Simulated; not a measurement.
**CsMg2Al4Ga: a trial structure relaxed**

Where does this trial cell of CsMg2Al4Ga go when cell and atoms are let free?

Computed with an electronic-structure code (DFT PBE, scalar-relativistic, plane waves, PAW, unless a step's input says otherwise).

### 1 Starting point

The structure is tetragonal, space group I4/mmm (No. 139). Conventional cell: a = 7.405 Å, b = 7.405 Å, c = 7.405 Å, α = 90.00°, β = 90.00°, γ = 90.00°. Cs (site symmetry 4/mmm) has 8 Al at 3.21 Å in its first shell of neighbours. Around Mg (site symmetry mmm) lie 8 Al at 3.21 Å. Around Al (site symmetry 2/m) lie 2 Cs at 3.21 Å and 4 Mg at 3.21 Å and 2 Ga at 3.21 Å. Ga (site symmetry 4/mmm) is surrounded by 8 Al at 3.21 Å.

Coordinates:

```xyz
8
Lattice="-3.7025 3.7025 3.7025 3.7025 -3.7025 3.7025 3.7025 3.7025 -3.7025" Properties=species:S:1:pos:R:3 pbc="T T T"
Cs    0.0000    0.0000    0.0000
Mg    0.0000    3.7025    0.0000
Mg    3.7025    0.0000    0.0000
Al   -1.8513    1.8513    1.8513
Al    1.8513    1.8513    1.8513
Al    1.8513    1.8513   -1.8513
Al    1.8513   -1.8513    1.8513
Ga    0.0000    0.0000    3.7025
```

The cell is invented: ordered mixture on the second sites of caesium chloride (I4/mmm, No. 139). Lengths come from tabulated atomic sizes and are only a guess.

### 2 A first look at the guess

input.yaml reads:

```yaml
crystal:
  lattice:
    - [-3.70254728, 3.70254728, 3.70254728]
    - [3.70254728, -3.70254728, 3.70254728]
    - [3.70254728, 3.70254728, -3.70254728]
  atoms:
    - { symbol: Cs, position: [0.0, 0.0, 0.0] }
    - { symbol: Mg, position: [0.5, 0.0, 0.5] }
    - { symbol: Mg, position: [0.0, 0.5, 0.5] }
    - { symbol: Al, position: [0.5, 0.0, 0.0] }
    - { symbol: Al, position: [0.5, 0.5, 0.5] }
    - { symbol: Al, position: [0.0, 0.0, 0.5] }
    - { symbol: Al, position: [0.0, 0.5, 0.0] }
    - { symbol: Ga, position: [0.5, 0.5, 0.0] }
basis:
  ecutwfc: 420
kpoints:
  mp_grid: { grid: [4, 4, 4] }
hamiltonian:
  xc: pbe
scf:
  occupations: { method: gaussian, width: 0.1 }
  lower_state_search: "off"
output:
  forces: true
  stress: true
  eigenvalues: true
```

Command:

```bash
$ dft run input.yaml --threads 1 --pin off --max-ram 2560MiB --backend cpu --events-out ev --progress --plain --runs-dir out
```

What it wrote, cut to the lines that bear on the results:

```text
[...]
SCF converged after 8 iterations
Free energy (F): -15447.525552 eV
[...]
E sigma→0 (E₀):  -15447.519200 eV
Entropy (-TS):   -0.012704 eV (-1.588 meV/atom)
Fermi energy:    5.893800 eV
[...]
--- Forces (eV/Å), atoms counted from 1 ---
  atom   1  Cs     0.00000000     0.00000000     0.00000000
  atom   2  Mg     0.00000000     0.00000000     0.00000000
  atom   3  Mg     0.00000000     0.00000000    -0.00000000
  atom   4  Al     0.00000000    -0.00000000    -0.00000000
  atom   5  Al     0.00000000     0.00000000     0.00000000
  atom   6  Al     0.00000000     0.00000000     0.00000000
  atom   7  Al     0.00000000     0.00000000    -0.00000000
  atom   8  Ga     0.00000000     0.00000000     0.00000000
[...]
--- Stress (GPa, compression-positive) ---
       -1.953276       0.000000       0.000000
        0.000000      -1.953276      -0.000000
        0.000000      -0.000000      -2.901081
  P = ⅓ Tr σ = -2.2692 GPa (-22.692 kbar)
--- Band table (eV; the first three rows and the last of 13) ---
[...]
```

Wall time 11 s (1 thread of AMD EPYC (Zen 3), shared host); peak memory 0.49 GiB.

The probe gives pressure -2.3 GPa, largest force 0.00 eV/Å, gap on this mesh none (metal). The coarse relaxation is skipped.

(Continued in part 2 of 3.)
